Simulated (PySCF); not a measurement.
# C₃H₄Cl₂Si: core binding energies at several levels of theory, part 4 of 4

PySCF 2.14.0. Atoms count from 0. The steps go on from the part before.

## 9. X-ray photoelectron lines: SCAN, X2C

What the job is given:

```
{"job": {"kind": "xps", "basis": "def2-TZVP"}, "charge": 0, "multiplicity": 1}
C      1.596635     0.456481    -0.052115
C      0.426407    -0.088724     0.143638
C     -0.767669    -0.601609     0.316464
Si    -2.287391     0.186943    -0.389115
Cl    -3.329457    -1.224322    -1.473925
Cl    -1.751188     1.744553    -1.617852
H      1.997066     1.195525     0.648749
H      2.203882     0.188009    -0.922008
H     -0.877914    -1.531346     0.891778
H     -3.212474     0.706222     0.647648
```

Level: delta-SCF UKS SCAN, def2-TZVP on the ionised atom, pcseg-1 elsewhere, spin-free X2C.

The log of the run:

```text
ground state, core basis on atom 0 (C), 133 functions
  cycle   1  E = -1329.68942416  |g| = 4.69e-01
  cycle   2  E = -1329.65528856  |g| = 5.71e-01
  cycle   3  E = -1329.75098035  |g| = 9.87e-02
  cycle   4  E = -1329.75347988  |g| = 4.67e-02
  cycle   5  E = -1329.75410150  |g| = 1.22e-02
  cycle   6  E = -1329.75414039  |g| = 2.41e-03
  cycle   7  E = -1329.75414028  |g| = 1.17e-03
  cycle   8  E = -1329.75414267  |g| = 6.00e-04
  cycle   9  E = -1329.75414243  |g| = 1.36e-04
  E(ground) = -1329.80032217 Eh
hole in C 1s of atom 0
  cycle   1  E = -1318.48585200  |g| = 1.47e+00
  cycle   2  E = -1316.52200564  |g| = 2.02e+00
  cycle   3  E = -1318.57735304  |g| = 8.09e-01
  cycle   4  E = -1318.95418898  |g| = 4.37e-01
  cycle   5  E = -1319.03697525  |g| = 1.61e-01
  cycle   6  E = -1319.04909400  |g| = 6.76e-02
  cycle   7  E = -1319.05171178  |g| = 1.57e-02
  cycle   8  E = -1319.05188059  |g| = 7.03e-03
  cycle   9  E = -1319.05193316  |g| = 3.61e-03
  cycle  10  E = -1319.05196211  |g| = 2.39e-03
  cycle  11  E = -1319.05198598  |g| = 1.58e-03
  cycle  12  E = -1319.05199830  |g| = 1.16e-03
  cycle  13  E = -1319.05200768  |g| = 8.68e-04
  cycle  14  E = -1319.05201378  |g| = 4.31e-04
  E(ion) = -1319.09711289 Eh   <S^2> = 0.7853   hole on atom = 1.000   binding energy = 291.249 eV
ground state, core basis on atom 1 (C), 133 functions
  cycle   1  E = -1329.75563986  |g| = 3.14e-02
  cycle   2  E = -1329.75485296  |g| = 6.28e-02
  cycle   3  E = -1329.75589470  |g| = 6.63e-03
  cycle   4  E = -1329.75590527  |g| = 2.33e-03
  cycle   5  E = -1329.75590490  |g| = 9.04e-04
  cycle   6  E = -1329.75590490  |g| = 3.36e-04
  E(ground) = -1329.80302893 Eh
hole in C 1s of atom 1
  cycle   1  E = -1318.46027514  |g| = 1.47e+00
  cycle   2  E = -1312.96375487  |g| = 2.61e+00
  cycle   3  E = -1318.23411673  |g| = 9.95e-01
  cycle   4  E = -1318.98435048  |g| = 3.07e-01
  cycle   5  E = -1318.94663210  |g| = 3.85e-01
  cycle   6  E = -1319.03044136  |g| = 1.24e-01
  cycle   7  E = -1319.03858533  |g| = 2.01e-02
  cycle   8  E = -1319.03917567  |g| = 1.11e-02
  cycle   9  E = -1319.03952930  |g| = 9.59e-03
  cycle  10  E = -1319.03976854  |g| = 6.45e-03
  cycle  11  E = -1319.03989149  |g| = 3.47e-03
  cycle  12  E = -1319.03991058  |g| = 1.39e-03
  cycle  13  E = -1319.03991383  |g| = 6.39e-04
  cycle  14  E = -1319.03991435  |g| = 3.55e-04
  E(ion) = -1319.08495789 Eh   <S^2> = 0.9048   hole on atom = 1.000   binding energy = 291.654 eV
ground state, core basis on atom 2 (C), 133 functions
  cycle   1  E = -1329.75521669  |g| = 3.26e-02
  cycle   2  E = -1329.75436272  |g| = 6.55e-02
  cycle   3  E = -1329.75548971  |g| = 5.33e-03
  cycle   4  E = -1329.75549639  |g| = 2.32e-03
  cycle   5  E = -1329.75549902  |g| = 8.14e-04
  cycle   6  E = -1329.75549958  |g| = 4.00e-04
  E(ground) = -1329.80171259 Eh
hole in C 1s of atom 2
  cycle   1  E = -1318.48583927  |g| = 1.48e+00
  cycle   2  E = -1317.32679026  |g| = 1.91e+00
  cycle   3  E = -1318.78396657  |g| = 6.79e-01
  cycle   4  E = -1318.97905866  |g| = 3.58e-01
  cycle   5  E = -1319.04812858  |g| = 1.37e-01
  cycle   6  E = -1319.05626341  |g| = 4.27e-02
  cycle   7  E = -1319.05734884  |g| = 8.07e-03
  cycle   8  E = -1319.05741871  |g| = 4.34e-03
  cycle   9  E = -1319.05745320  |g| = 2.86e-03
  cycle  10  E = -1319.05747350  |g| = 2.18e-03
  cycle  11  E = -1319.05749503  |g| = 1.63e-03
  cycle  12  E = -1319.05751252  |g| = 1.17e-03
  cycle  13  E = -1319.05752691  |g| = 7.42e-04
  cycle  14  E = -1319.05753070  |g| = 4.16e-04
  E(ion) = -1319.10199079 Eh   <S^2> = 0.7884   hole on atom = 1.000   binding energy = 291.154 eV
ground state, core basis on atom 3 (Si), 135 functions
  cycle   1  E = -1329.78913525  |g| = 7.26e-02
  cycle   2  E = -1329.78615365  |g| = 1.21e-01
  cycle   3  E = -1329.79023162  |g| = 2.57e-02
  cycle   4  E = -1329.79041419  |g| = 6.18e-03
  cycle   5  E = -1329.79042190  |g| = 1.30e-03
  cycle   6  E = -1329.79042234  |g| = 1.03e-03
  cycle   7  E = -1329.79042222  |g| = 1.72e-04
  E(ground) = -1329.79500667 Eh
hole in Si 1s of atom 3
  cycle   1  E = -1260.76778106  |g| = 2.95e+00
  cycle   2  E = -1259.76492598  |g| = 2.28e+00
  cycle   3  E = -1260.23047690  |g| = 1.47e+00
  cycle   4  E = -1261.59012161  |g| = 4.59e-01
  cycle   5  E = -1261.64394495  |g| = 3.40e-01
  cycle   6  E = -1261.71132474  |g| = 6.37e-02
  cycle   7  E = -1261.71271867  |g| = 4.47e-02
  cycle   8  E = -1261.71378850  |g| = 6.96e-03
  cycle   9  E = -1261.71381148  |g| = 3.69e-03
  cycle  10  E = -1261.71382038  |g| = 1.25e-03
  cycle  11  E = -1261.71382191  |g| = 4.52e-04
  E(ion) = -1261.72278473 Eh   <S^2> = 0.7523   hole on atom = 1.000   binding energy = 1852.340 eV
hole in Si 2p of atom 3
  cycle   1  E = -1325.45155702  |g| = 1.19e+00
  cycle   2  E = -1324.59298604  |g| = 1.57e+00
  cycle   3  E = -1325.53837047  |g| = 6.11e-01
  cycle   4  E = -1325.75192611  |g| = 2.30e-01
  cycle   5  E = -1325.77411726  |g| = 1.21e-01
  cycle   6  E = -1325.78239615  |g| = 2.56e-02
  cycle   7  E = -1325.78271870  |g| = 1.33e-02
  cycle   8  E = -1325.78281175  |g| = 2.72e-03
  cycle   9  E = -1325.78281446  |g| = 1.28e-03
  cycle  10  E = -1325.78281566  |g| = 5.33e-04
  cycle  11  E = -1325.78281682  |g| = 3.83e-04
  E(ion) = -1325.79633728 Eh   <S^2> = 0.7519   hole on atom = 1.003   binding energy = 108.809 eV
  2p3/2 = 108.660 eV   2p1/2 = 109.277 eV
ground state, core basis on atom 4 (Cl), 135 functions
  cycle   1  E = -1329.76392493  |g| = 4.56e-02
  cycle   2  E = -1329.76367933  |g| = 4.58e-02
  cycle   3  E = -1329.76420184  |g| = 1.76e-02
  cycle   4  E = -1329.76427573  |g| = 7.13e-03
  cycle   5  E = -1329.76429272  |g| = 1.17e-03
  cycle   6  E = -1329.76429290  |g| = 2.07e-04
  E(ground) = -1329.79280724 Eh
hole in Cl 1s of atom 4
  cycle   1  E = -1224.54660741  |g| = 3.72e+00
  cycle   2  E = -1223.62637656  |g| = 2.09e+00
  cycle   3  E = -1216.27945230  |g| = 2.66e+00
  cycle   4  E = -1225.54564485  |g| = 3.96e-01
  cycle   5  E = -1225.41263461  |g| = 6.19e-01
  cycle   6  E = -1225.64709878  |g| = 6.45e-02
  cycle   7  E = -1225.64862279  |g| = 4.20e-02
  cycle   8  E = -1225.64949807  |g| = 1.18e-02
  cycle   9  E = -1225.64956711  |g| = 4.43e-03
  cycle  10  E = -1225.64957520  |g| = 1.07e-03
  cycle  11  E = -1225.64957735  |g| = 4.41e-04
  E(ion) = -1225.68956360 Eh   <S^2> = 0.7518   hole on atom = 1.000   binding energy = 2832.794 eV
hole in Cl 2p of atom 4
  cycle   1  E = -1321.68158456  |g| = 1.62e+00
  cycle   2  E = -1320.44144863  |g| = 1.65e+00
  cycle   3  E = -1321.42705067  |g| = 1.04e+00
  cycle   4  E = -1322.07937200  |g| = 3.15e-01
  cycle   5  E = -1322.11377822  |g| = 2.10e-01
  cycle   6  E = -1322.13787580  |g| = 6.29e-02
  cycle   7  E = -1322.13966329  |g| = 3.29e-02
  cycle   8  E = -1322.14023616  |g| = 5.41e-03
  cycle   9  E = -1322.14025425  |g| = 1.52e-03
  cycle  10  E = -1322.14025521  |g| = 5.19e-04
  cycle  11  E = -1322.14025569  |g| = 1.47e-04
  E(ion) = -1322.17890964 Eh   <S^2> = 0.7515   hole on atom = 1.001   binding energy = 207.185 eV
  2p3/2 = 206.606 eV   2p1/2 = 208.227 eV
```

It took 39 s on 1 thread of Arm Neoverse V1, shared host; peak memory 0.45 GiB.

Binding energies by hole, beside the orbital energy of the ground state; the difference holds orbital relaxation and, for a density functional, its self-interaction error:

| hole | stands for | environment | ΔSCF (eV; 2p as the shell's mean) | −ε (eV) | ⟨S²⟩ |
| --- | --- | --- | --- | --- | --- |
| C1s on C0 | C0 | terminal carbon of a cumulated C=C=C unit | 291.25 | 274.2 | 0.785 |
| C1s on C1 | C1 | central carbon of an allene | 291.65 (doubtful) | 275.0 | 0.905 |
| C1s on C2 | C2 | terminal carbon of a cumulated C=C=C unit | 291.15 | 274.3 | 0.788 |
| Si1s on Si3 | Si3 | silicon bonded to C, 2 Cl, H | 1852.34 | 1796.4 | 0.752 |
| Si2p on Si3 | Si3 | silicon bonded to C, 2 Cl, H | 108.87 | 98.2 | 0.752 |
| Cl1s on Cl4 | Cl4, Cl5 | chlorine bonded to Si | 2832.79 | 2764.6 | 0.752 |
| Cl2p on Cl4 | Cl4, Cl5 | chlorine bonded to Si | 207.15 | 193.9 | 0.751 |

Each hole run stands for the others of its class of like atoms.

Doubtful: the ion did not converge, its hole moved, or its ⟨S²⟩ is well above 0.75.

With the spin-orbit splitting: Si3 2p3/2 108.66, 2p1/2 109.28 eV; Cl4 2p3/2 206.61, 2p1/2 208.23 eV. The table gives each 2p level as the mean over the whole 2p shell (two parts 2p3/2, one part 2p1/2), which differs a little from the single hole in the log.

## 10. Core-electron binding energies: SCAN, non-relativistic

The job, as its differences from that of step 9:

```diff
@@ -1,2 +1,2 @@
-{"job": {"kind": "xps", "basis": "def2-TZVP"}, "charge": 0, "multiplicity": 1}
+{"job": {"kind": "xps", "x2c": false}, "charge": 0, "multiplicity": 1}
 C      1.596635     0.456481    -0.052115
```

Level: delta-SCF UKS SCAN, pcX-2 on the ionised atom, pcseg-1 elsewhere, non-relativistic.

The log of the run:

```text
ground state, core basis on atom 0 (C), 147 functions
  cycle   1  E = -1326.58250868  |g| = 4.65e-01
  cycle   2  E = -1326.54942948  |g| = 5.63e-01
  cycle   3  E = -1326.64173847  |g| = 9.73e-02
  cycle   4  E = -1326.64391146  |g| = 5.36e-02
  cycle   5  E = -1326.64473931  |g| = 1.29e-02
  cycle   6  E = -1326.64478185  |g| = 2.48e-03
  cycle   7  E = -1326.64478520  |g| = 1.19e-03
  cycle   8  E = -1326.64478310  |g| = 5.65e-04
  cycle   9  E = -1326.64478373  |g| = 1.49e-04
  E(ground) = -1326.69104343 Eh
hole in C 1s of atom 0
  cycle   1  E = -1315.37859705  |g| = 1.50e+00
  cycle   2  E = -1313.38743448  |g| = 2.17e+00
  cycle   3  E = -1315.52904704  |g| = 7.79e-01
  cycle   4  E = -1315.84805296  |g| = 4.70e-01
  cycle   5  E = -1315.94653309  |g| = 1.59e-01
  cycle   6  E = -1315.95844086  |g| = 6.97e-02
  cycle   7  E = -1315.96114220  |g| = 1.71e-02
  cycle   8  E = -1315.96132224  |g| = 7.39e-03
  cycle   9  E = -1315.96137688  |g| = 3.55e-03
  cycle  10  E = -1315.96140709  |g| = 2.49e-03
  cycle  11  E = -1315.96143208  |g| = 1.72e-03
  cycle  12  E = -1315.96145030  |g| = 1.23e-03
  cycle  13  E = -1315.96146211  |g| = 8.16e-04
  cycle  14  E = -1315.96146556  |g| = 3.79e-04
  E(ion) = -1316.00697007 Eh   <S^2> = 0.7883   hole on atom = 1.000   binding energy = 290.728 eV
ground state, core basis on atom 1 (C), 147 functions
  cycle   1  E = -1326.64611777  |g| = 4.66e-02
  cycle   2  E = -1326.64546169  |g| = 5.80e-02
  cycle   3  E = -1326.64620589  |g| = 2.20e-02
  cycle   4  E = -1326.64632650  |g| = 5.68e-03
  cycle   5  E = -1326.64633478  |g| = 8.46e-04
  cycle   6  E = -1326.64633678  |g| = 4.12e-04
  E(ground) = -1326.69349419 Eh
hole in C 1s of atom 1
  cycle   1  E = -1315.35189988  |g| = 1.51e+00
  cycle   2  E = -1309.81116426  |g| = 2.78e+00
  cycle   3  E = -1315.28926537  |g| = 9.03e-01
  cycle   4  E = -1315.89282853  |g| = 3.25e-01
  cycle   5  E = -1315.88096255  |g| = 3.38e-01
  cycle   6  E = -1315.94020099  |g| = 1.22e-01
  cycle   7  E = -1315.94818408  |g| = 2.07e-02
  cycle   8  E = -1315.94876888  |g| = 1.14e-02
  cycle   9  E = -1315.94908837  |g| = 9.58e-03
  cycle  10  E = -1315.94930596  |g| = 6.08e-03
  cycle  11  E = -1315.94943163  |g| = 3.77e-03
  cycle  12  E = -1315.94946116  |g| = 1.37e-03
  cycle  13  E = -1315.94946394  |g| = 6.22e-04
  cycle  14  E = -1315.94946197  |g| = 3.59e-04
  E(ion) = -1315.99482753 Eh   <S^2> = 0.9126   hole on atom = 1.000   binding energy = 291.126 eV
ground state, core basis on atom 2 (C), 147 functions
  cycle   1  E = -1326.64571201  |g| = 4.65e-02
  cycle   2  E = -1326.64506627  |g| = 5.72e-02
  cycle   3  E = -1326.64578877  |g| = 2.19e-02
  cycle   4  E = -1326.64591187  |g| = 5.11e-03
  cycle   5  E = -1326.64592287  |g| = 1.18e-03
  cycle   6  E = -1326.64592368  |g| = 3.75e-04
  E(ground) = -1326.69223046 Eh
hole in C 1s of atom 2
  cycle   1  E = -1315.37878650  |g| = 1.51e+00
  cycle   2  E = -1314.17220032  |g| = 2.06e+00
  cycle   3  E = -1315.74595638  |g| = 6.16e-01
  cycle   4  E = -1315.86633513  |g| = 4.06e-01
  cycle   5  E = -1315.95887505  |g| = 1.30e-01
  cycle   6  E = -1315.96586595  |g| = 4.19e-02
  cycle   7  E = -1315.96688887  |g| = 9.10e-03
  cycle   8  E = -1315.96697193  |g| = 4.57e-03
  cycle   9  E = -1315.96700658  |g| = 3.09e-03
  cycle  10  E = -1315.96703307  |g| = 2.27e-03
  cycle  11  E = -1315.96705680  |g| = 1.73e-03
  cycle  12  E = -1315.96707445  |g| = 1.22e-03
  cycle  13  E = -1315.96708823  |g| = 8.07e-04
  cycle  14  E = -1315.96709142  |g| = 4.15e-04
  E(ion) = -1316.01199836 Eh   <S^2> = 0.7921   hole on atom = 1.000   binding energy = 290.624 eV
ground state, core basis on atom 3 (Si), 158 functions
  cycle   1  E = -1326.68675243  |g| = 3.99e-02
  cycle   2  E = -1326.68596420  |g| = 6.21e-02
  cycle   3  E = -1326.68704452  |g| = 1.48e-02
  cycle   4  E = -1326.68709098  |g| = 7.59e-03
  cycle   5  E = -1326.68710757  |g| = 1.12e-03
  cycle   6  E = -1326.68710635  |g| = 6.19e-04
  cycle   7  E = -1326.68710715  |g| = 1.21e-04
  E(ground) = -1326.69275490 Eh
hole in Si 1s of atom 3
  cycle   1  E = -1257.84925383  |g| = 4.32e+00
  cycle   2  E = -1256.88469073  |g| = 2.62e+00
  cycle   3  E = -1256.79871609  |g| = 1.78e+00
  cycle   4  E = -1258.67846700  |g| = 6.28e-01
  cycle   5  E = -1258.80243765  |g| = 4.29e-01
  cycle   6  E = -1258.90603752  |g| = 9.92e-02
  cycle   7  E = -1258.90899166  |g| = 7.15e-02
  cycle   8  E = -1258.91180459  |g| = 9.50e-03
  cycle   9  E = -1258.91184020  |g| = 5.13e-03
  cycle  10  E = -1258.91185796  |g| = 1.80e-03
  cycle  11  E = -1258.91186143  |g| = 5.10e-04
  cycle  12  E = -1258.91186036  |g| = 3.46e-04
  E(ion) = -1258.92073086 Eh   <S^2> = 0.7526   hole on atom = 1.000   binding energy = 1844.171 eV
hole in Si 2p of atom 3
  cycle   1  E = -1322.34855284  |g| = 1.24e+00
  cycle   2  E = -1321.50982586  |g| = 1.63e+00
  cycle   3  E = -1322.45649329  |g| = 5.97e-01
  cycle   4  E = -1322.65280679  |g| = 2.38e-01
  cycle   5  E = -1322.67645402  |g| = 1.27e-01
  cycle   6  E = -1322.68545738  |g| = 2.64e-02
  cycle   7  E = -1322.68573333  |g| = 1.69e-02
  cycle   8  E = -1322.68588298  |g| = 3.31e-03
  cycle   9  E = -1322.68588744  |g| = 1.33e-03
  cycle  10  E = -1322.68589013  |g| = 6.11e-04
  cycle  11  E = -1322.68589049  |g| = 3.93e-04
  E(ion) = -1322.69948646 Eh   <S^2> = 0.7521   hole on atom = 1.003   binding energy = 108.662 eV
  2p3/2 = 108.512 eV   2p1/2 = 109.134 eV
ground state, core basis on atom 4 (Cl), 158 functions
  cycle   1  E = -1326.66740152  |g| = 4.31e-02
  cycle   2  E = -1326.66725270  |g| = 4.00e-02
  cycle   3  E = -1326.66758927  |g| = 1.38e-02
  cycle   4  E = -1326.66762923  |g| = 8.11e-03
  cycle   5  E = -1326.66764838  |g| = 1.31e-03
  cycle   6  E = -1326.66765151  |g| = 4.21e-04
  E(ground) = -1326.69556489 Eh
hole in Cl 1s of atom 4
  cycle   1  E = -1221.84113501  |g| = 5.42e+00
  cycle   2  E = -1221.20101388  |g| = 2.44e+00
  cycle   3  E = -1213.42928454  |g| = 2.72e+00
  cycle   4  E = -1222.93906789  |g| = 4.60e-01
  cycle   5  E = -1222.80817344  |g| = 6.55e-01
  cycle   6  E = -1223.07033653  |g| = 1.03e-01
  cycle   7  E = -1223.07543741  |g| = 4.90e-02
  cycle   8  E = -1223.07666747  |g| = 1.06e-02
  cycle   9  E = -1223.07671607  |g| = 5.14e-03
  cycle  10  E = -1223.07672998  |g| = 2.04e-03
  cycle  11  E = -1223.07673165  |g| = 9.39e-04
  cycle  12  E = -1223.07673315  |g| = 1.87e-04
  E(ion) = -1223.11449372 Eh   <S^2> = 0.7521   hole on atom = 1.000   binding energy = 2818.585 eV
hole in Cl 2p of atom 4
  cycle   1  E = -1318.59752694  |g| = 1.70e+00
  cycle   2  E = -1317.64781684  |g| = 1.66e+00
  cycle   3  E = -1318.49265331  |g| = 9.29e-01
  cycle   4  E = -1319.00748490  |g| = 3.13e-01
  cycle   5  E = -1319.04167722  |g| = 1.93e-01
  cycle   6  E = -1319.06188292  |g| = 5.88e-02
  cycle   7  E = -1319.06335598  |g| = 3.20e-02
  cycle   8  E = -1319.06389784  |g| = 5.48e-03
  cycle   9  E = -1319.06391500  |g| = 1.53e-03
  cycle  10  E = -1319.06391661  |g| = 4.64e-04
  E(ion) = -1319.10246687 Eh   <S^2> = 0.7517   hole on atom = 1.001   binding energy = 206.619 eV
  2p3/2 = 206.036 eV   2p1/2 = 207.661 eV
```

It took 42 s on 1 thread of Arm Neoverse V1, shared host; peak memory 0.6 GiB.

Binding energies by hole, beside the orbital energy of the ground state; the difference holds orbital relaxation and, for a density functional, its self-interaction error:

| hole | stands for | environment | ΔSCF (eV; 2p as the shell's mean) | −ε (eV) | ⟨S²⟩ |
| --- | --- | --- | --- | --- | --- |
| C1s on C0 | C0 | terminal carbon of a cumulated C=C=C unit | 290.73 | 274.2 | 0.788 |
| C1s on C1 | C1 | central carbon of an allene | 291.13 (doubtful) | 275.0 | 0.913 |
| C1s on C2 | C2 | terminal carbon of a cumulated C=C=C unit | 290.62 | 274.3 | 0.792 |
| Si1s on Si3 | Si3 | silicon bonded to C, 2 Cl, H | 1844.17 | 1791.4 | 0.753 |
| Si2p on Si3 | Si3 | silicon bonded to C, 2 Cl, H | 108.72 | 98.2 | 0.752 |
| Cl1s on Cl4 | Cl4, Cl5 | chlorine bonded to Si | 2818.58 | 2753.8 | 0.752 |
| Cl2p on Cl4 | Cl4, Cl5 | chlorine bonded to Si | 206.58 | 193.6 | 0.752 |

Each hole run stands for the others of its class of like atoms.

Doubtful: the ion did not converge, its hole moved, or its ⟨S²⟩ is well above 0.75.

With the spin-orbit splitting: Si3 2p3/2 108.51, 2p1/2 109.13 eV; Cl4 2p3/2 206.04, 2p1/2 207.66 eV. The table gives each 2p level as the mean over the whole 2p shell (two parts 2p3/2, one part 2p1/2), which differs a little from the single hole in the log.

## 11. Results

This closing draws on all 4 parts.

| quantity | value |
| --- | --- |
| point group | C1 |
| rotational constants (main isotopes) | 2.59, 1.22, 0.91 GHz |
| C1s binding energies, SCAN/pcX-2 (standing for 2 of 3 atoms) | C0 290.83, C2 290.73 eV |
| Si1s binding energies, SCAN/pcX-2 | Si3 1848.52 eV |
| Si2p binding energies, SCAN/pcX-2 | Si3 108.67 eV |
| Cl1s binding energies, SCAN/pcX-2 | Cl4 2828.62 eV |
| Cl2p binding energies, SCAN/pcX-2 | Cl4 206.58 eV |
| C1s binding energies, B3LYP/pcX-2 | C1 291.36, C0 290.95, C2 290.77 eV |
| Si1s binding energies, B3LYP/pcX-2 | Si3 1847.12 eV |
| Si2p binding energies, B3LYP/pcX-2 | Si3 108.64 eV |
| Cl1s binding energies, B3LYP/pcX-2 | Cl4 2826.18 eV |
| Cl2p binding energies, B3LYP/pcX-2 | Cl4 206.17 eV |
| C1s binding energies, PBE0/pcX-2 | C1 290.87, C0 290.41, C2 290.29 eV |
| Si1s binding energies, PBE0/pcX-2 | Si3 1846.32 eV |
| Si2p binding energies, PBE0/pcX-2 | Si3 108.34 eV |
| Cl1s binding energies, PBE0/pcX-2 | Cl4 2825.58 eV |
| Cl2p binding energies, PBE0/pcX-2 | Cl4 206.00 eV |
| C1s binding energies, PBE/pcX-2 | C1 290.41, C0 289.99, C2 289.89 eV |
| Si1s binding energies, PBE/pcX-2 | Si3 1845.00 eV |
| Si2p binding energies, PBE/pcX-2 | Si3 107.86 eV |
| Cl1s binding energies, PBE/pcX-2 | Cl4 2824.07 eV |
| Cl2p binding energies, PBE/pcX-2 | Cl4 205.51 eV |
| Si1s binding energies, HF/pcX-2 | Si3 1849.69 eV |
| Si2p binding energies, HF/pcX-2 | Si3 108.41 eV |
| Cl1s binding energies, HF/pcX-2 | Cl4 2829.68 eV |
| Cl2p binding energies, HF/pcX-2 | Cl4 206.13 eV |
| C1s binding energies, SCAN/pcX-1 (standing for 2 of 3 atoms) | C0 290.88, C2 290.77 eV |
| Si1s binding energies, SCAN/pcX-1 | Si3 1848.65 eV |
| Si2p binding energies, SCAN/pcX-1 | Si3 108.93 eV |
| Cl1s binding energies, SCAN/pcX-1 | Cl4 2828.65 eV |
| Cl2p binding energies, SCAN/pcX-1 | Cl4 206.69 eV |
| C1s binding energies, SCAN/def2-TZVP (standing for 2 of 3 atoms) | C0 291.25, C2 291.15 eV |
| Si1s binding energies, SCAN/def2-TZVP | Si3 1852.34 eV |
| Si2p binding energies, SCAN/def2-TZVP | Si3 108.87 eV |
| Cl1s binding energies, SCAN/def2-TZVP | Cl4 2832.79 eV |
| Cl2p binding energies, SCAN/def2-TZVP | Cl4 207.15 eV |
| C1s binding energies, SCAN/pcX-2, non-relativistic (standing for 2 of 3 atoms) | C0 290.73, C2 290.62 eV |
| Si1s binding energies, SCAN/pcX-2, non-relativistic | Si3 1844.17 eV |
| Si2p binding energies, SCAN/pcX-2, non-relativistic | Si3 108.72 eV |
| Cl1s binding energies, SCAN/pcX-2, non-relativistic | Cl4 2818.58 eV |
| Cl2p binding energies, SCAN/pcX-2, non-relativistic | Cl4 206.58 eV |

**Reading.** Single values in the summary come from the first sound run of each kind (SCAN/pcX-2), which need not be the best level. The start of the PBE0/def2-SVP relaxation was shaken at random by about 0.01 Å, so part of the energy gained, and of the first lengths quoted, undoes that. The optimisation took 4 steps and gained 0.050 eV; among the close pairs (by a distance rule), Si3–Cl5 changed most, from 2.008 to 2.055 Å. No frequency check was run at this level, so the end point may be a saddle. At SCAN/pcX-2: The C1s levels kept as sound span 0.10 eV, from C2 (terminal carbon of a cumulated C=C=C unit) up to C0 (terminal carbon of a cumulated C=C=C unit). Only 2 of the 3 C atoms are covered by sound results. At B3LYP/pcX-2: The C1s levels kept as sound span 0.59 eV, from C2 (terminal carbon of a cumulated C=C=C unit) up to C1 (central carbon of an allene). At PBE0/pcX-2: The C1s levels kept as sound span 0.57 eV, from C2 (terminal carbon of a cumulated C=C=C unit) up to C1 (central carbon of an allene). At PBE/pcX-2: The C1s levels kept as sound span 0.52 eV, from C2 (terminal carbon of a cumulated C=C=C unit) up to C1 (central carbon of an allene). At SCAN/pcX-1: C0 (terminal carbon of a cumulated C=C=C unit) binds its C1s electron 0.11 eV more tightly than C2 (terminal carbon of a cumulated C=C=C unit). At SCAN/def2-TZVP: The C1s levels kept as sound span 0.09 eV, from C2 (terminal carbon of a cumulated C=C=C unit) up to C0 (terminal carbon of a cumulated C=C=C unit). At SCAN/pcX-2, non-relativistic: C0 (terminal carbon of a cumulated C=C=C unit) binds its C1s electron 0.10 eV more tightly than C2 (terminal carbon of a cumulated C=C=C unit).
